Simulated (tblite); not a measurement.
# GaBSiNH7O (SMILES B[NH][GaH][O][SiH3]): GFN1-xTB (band method improvedtangent, band optimiser FIRE, climbing image yes, end rotation 180 degree)

Wanted: a band of images between two shapes of GaBSiNH7O. Input form: an ASE script.

The calculation is run with tblite 0.8.0.

5 further runs of the same task are left out: 1 that didn't finish, 4 set aside as unsound or not needed.

### Step 1. Starting point

GaBSiNH7O: 12 atoms, total charge 0, spin state singlet. As SMILES, `B[NH][GaH][O][SiH3]`. Geometry: a GFN2-xTB relaxation, a rough one for these elements and not checked as a minimum. This is one conformer, not always the lowest.

Bond lengths: B1–N2 1.397 Å, N2–Ga3 1.868 Å, Ga3–O4 1.738 Å, O4–Si5 1.636 Å, B1–H6 1.174 Å, B1–H7 1.173 Å, N2–H8 1.018 Å, Ga3–H9 1.533 Å, Si5–H10 1.464 Å, Si5–H11 1.465 Å, Si5–H12 1.465 Å. Some angles: B1–N2–Ga3 130.0°, N2–Ga3–O4 115.9°, Ga3–O4–Si5 179.8°, B1–N2–H8 117.0°, Ga3–N2–H8 113.1°, N2–B1–H6 118.3°, N2–B1–H7 119.9°, N2–Ga3–H9 126.4°, O4–Ga3–H9 117.7°, O4–Si5–H10 106.8°.

### Step 2. A band of images between two shapes at GFN1-xTB (band method improvedtangent, band optimiser FIRE, climbing image yes, end rotation 180 degree)

xtb_job.py

```python
import json
import numpy as np
from ase.io.zmatrix import parse_zmatrix
from tblite.ase import TBLite
from ase.units import Debye
from ase.optimize import BFGS
from ase.mep import NEB
from ase.optimize import FIRE

atoms = parse_zmatrix("""
B
N 1 1.397284
Ga 2 1.868292 1 129.97811
O 3 1.737828 2 115.91317 1 -179.61121
Si 4 1.636034 2 146.84406 1 -179.20534
H 1 1.173947 2 118.25676 3 0.04136
H 1 1.17318 6 121.80964 2 -179.96444
H 2 1.018489 1 116.96232 7 0.10272
H 3 1.53345 4 117.68749 2 179.99729
H 5 1.464201 4 106.83599 9 -26.54903
H 5 1.465011 10 112.2108 4 -116.38888
H 5 1.465474 10 111.90636 11 -126.82534
""")
start = atoms.get_positions()

atoms.calc = TBLite(method="GFN1-xTB", charge=0, accuracy=0.1, verbosity=0)
BFGS(atoms, logfile=None).run(fmax=0.01, steps=300)
end = atoms.copy()
ids, moving = [2, 1, 0, 5], [5, 6]
end.rotate_dihedral(*ids, 180, indices=moving)
end.calc = TBLite(method="GFN1-xTB", accuracy=0.1, verbosity=0)
BFGS(end, logfile=None).run(fmax=0.01, steps=300)
print(f"dihedral: start {atoms.get_dihedral(*ids):.1f}, end {end.get_dihedral(*ids):.1f} degrees")
images = [atoms]
span = (end.get_dihedral(*ids) - atoms.get_dihedral(*ids)) % 360
for n in range(1, 8):
    im = atoms.copy()
    im.rotate_dihedral(*ids, span * n / 8, indices=moving)
    im.calc = TBLite(method="GFN1-xTB", accuracy=0.1, verbosity=0)
    images.append(im)
images.append(end)
neb = NEB(images, k=0.05, climb=True, method="improvedtangent", remove_rotation_and_translation=True)
opt = FIRE(neb, logfile="-")
done = opt.run(fmax=0.03, steps=200)
e = np.array([im.get_potential_energy() for im in images])
print("converged:", done)
print("image  dihedral   E - E(start)/(eV)")
for n, im in enumerate(images):
    print(f"{n:4d} {im.get_dihedral(*ids):9.1f} {(e[n] - e[0]):14.5f}")
print(f"barrier forward {(e.max() - e[0]):.5f}, backward {(e.max() - e[-1]):.5f} eV")
json.dump(dict(energy=atoms.get_potential_energy(), forces=atoms.get_forces().tolist(), dipole=atoms.get_dipole_moment().tolist(), charges=atoms.get_charges().tolist(),
               symbols=atoms.get_chemical_symbols(), start=start.tolist(), final=atoms.positions.tolist(), success=bool(done), scan_energies=e.tolist(), frames=[im.positions.tolist() for im in images]), open("results.json", "w"))
```

The run is started by

```console
$ python xtb_job.py
```

What it wrote:

```text
dihedral: start 0.0, end 180.0 degrees
      Step     Time          Energy          fmax
FIRE:    0 hh:mm:ss     -444.734648        1.968671
FIRE:    1 hh:mm:ss     -444.772406        0.833657
FIRE:    2 hh:mm:ss     -444.769844        0.952589
FIRE:    3 hh:mm:ss     -444.760390        1.285753
FIRE:    4 hh:mm:ss     -444.775464        0.965302
FIRE:    5 hh:mm:ss     -444.784911        0.684100
FIRE:    6 hh:mm:ss     -444.777992        0.996755
FIRE:    7 hh:mm:ss     -444.784760        0.757574
FIRE:    8 hh:mm:ss     -444.793032        0.518511
FIRE:    9 hh:mm:ss     -444.780808        0.768324
FIRE:   10 hh:mm:ss     -444.786872        0.576615
FIRE:   11 hh:mm:ss     -444.794098        0.320628
FIRE:   12 hh:mm:ss     -444.796804        0.300969
FIRE:   13 hh:mm:ss     -444.794278        0.476348
FIRE:   14 hh:mm:ss     -444.794683        0.447144
FIRE:   15 hh:mm:ss     -444.795395        0.391170
FIRE:   16 hh:mm:ss     -444.796247        0.313110
FIRE:   17 hh:mm:ss     -444.797043        0.219818
FIRE:   18 hh:mm:ss     -444.797616        0.188912
FIRE:   19 hh:mm:ss     -444.797880        0.181954
FIRE:   20 hh:mm:ss     -444.797868        0.189990
FIRE:   21 hh:mm:ss     -444.797697        0.208503
FIRE:   22 hh:mm:ss     -444.797537        0.224618
FIRE:   23 hh:mm:ss     -444.797576        0.209265
FIRE:   24 hh:mm:ss     -444.797912        0.184960
FIRE:   25 hh:mm:ss     -444.798453        0.144680
FIRE:   26 hh:mm:ss     -444.798913        0.122908
FIRE:   27 hh:mm:ss     -444.799061        0.143744
FIRE:   28 hh:mm:ss     -444.799046        0.172830
FIRE:   29 hh:mm:ss     -444.799291        0.175259
FIRE:   30 hh:mm:ss     -444.799912        0.123389
FIRE:   31 hh:mm:ss     -444.800292        0.115992
FIRE:   32 hh:mm:ss     -444.800330        0.162084
FIRE:   33 hh:mm:ss     -444.801082        0.109027
FIRE:   34 hh:mm:ss     -444.801615        0.119265
FIRE:   35 hh:mm:ss     -444.802088        0.146825
FIRE:   36 hh:mm:ss     -444.802957        0.152799
FIRE:   37 hh:mm:ss     -444.803537        0.135670
FIRE:   38 hh:mm:ss     -444.804334        0.161726
FIRE:   39 hh:mm:ss     -444.805336        0.177414
FIRE:   40 hh:mm:ss     -444.804977        0.339218
FIRE:   41 hh:mm:ss     -444.806187        0.062289
FIRE:   42 hh:mm:ss     -444.805604        0.328049
FIRE:   43 hh:mm:ss     -444.805884        0.255897
FIRE:   44 hh:mm:ss     -444.806208        0.129528
FIRE:   45 hh:mm:ss     -444.806315        0.064820
FIRE:   46 hh:mm:ss     -444.806318        0.063645
FIRE:   47 hh:mm:ss     -444.806322        0.061509
FIRE:   48 hh:mm:ss     -444.806328        0.058816
FIRE:   49 hh:mm:ss     -444.806335        0.056119
FIRE:   50 hh:mm:ss     -444.806342        0.053977
FIRE:   51 hh:mm:ss     -444.806349        0.052754
FIRE:   52 hh:mm:ss     -444.806356        0.052431
FIRE:   53 hh:mm:ss     -444.806364        0.052657
FIRE:   54 hh:mm:ss     -444.806373        0.052822
FIRE:   55 hh:mm:ss     -444.806386        0.052182
FIRE:   56 hh:mm:ss     -444.806402        0.050371
FIRE:   57 hh:mm:ss     -444.806423        0.047989
FIRE:   58 hh:mm:ss     -444.806449        0.046427
FIRE:   59 hh:mm:ss     -444.806477        0.045973
FIRE:   60 hh:mm:ss     -444.806511        0.044422
FIRE:   61 hh:mm:ss     -444.806554        0.040383
FIRE:   62 hh:mm:ss     -444.806604        0.037176
FIRE:   63 hh:mm:ss     -444.806663        0.038577
FIRE:   64 hh:mm:ss     -444.806734        0.039794
FIRE:   65 hh:mm:ss     -444.806819        0.041878
FIRE:   66 hh:mm:ss     -444.806920        0.042563
FIRE:   67 hh:mm:ss     -444.807041        0.042718
FIRE:   68 hh:mm:ss     -444.807182        0.041601
FIRE:   69 hh:mm:ss     -444.807346        0.040048
FIRE:   70 hh:mm:ss     -444.807534        0.038062
FIRE:   71 hh:mm:ss     -444.807742        0.041609
FIRE:   72 hh:mm:ss     -444.807969        0.094204
FIRE:   73 hh:mm:ss     -444.808203        0.247788
FIRE:   74 hh:mm:ss     -444.808209        0.041150
FIRE:   75 hh:mm:ss     -444.808218        0.196607
FIRE:   76 hh:mm:ss     -444.808220        0.155088
FIRE:   77 hh:mm:ss     -444.808222        0.081526
FIRE:   78 hh:mm:ss     -444.808225        0.023474
converged: True
image  dihedral   E - E(start)/(eV)
   0       0.0        0.00000
   1      15.4        0.02808
   2      47.1        0.18069
   3      79.4        0.53010
   4      89.0        1.01279
   5     103.0        0.52996
   6     134.7        0.18185
   7     164.9        0.02896
   8     180.0       -0.00011
barrier forward 1.01279, backward 1.01290 eV
```

It took 17 s on 1 thread of AMD EPYC (Zen 3), shared host; peak memory 0.097 GiB.
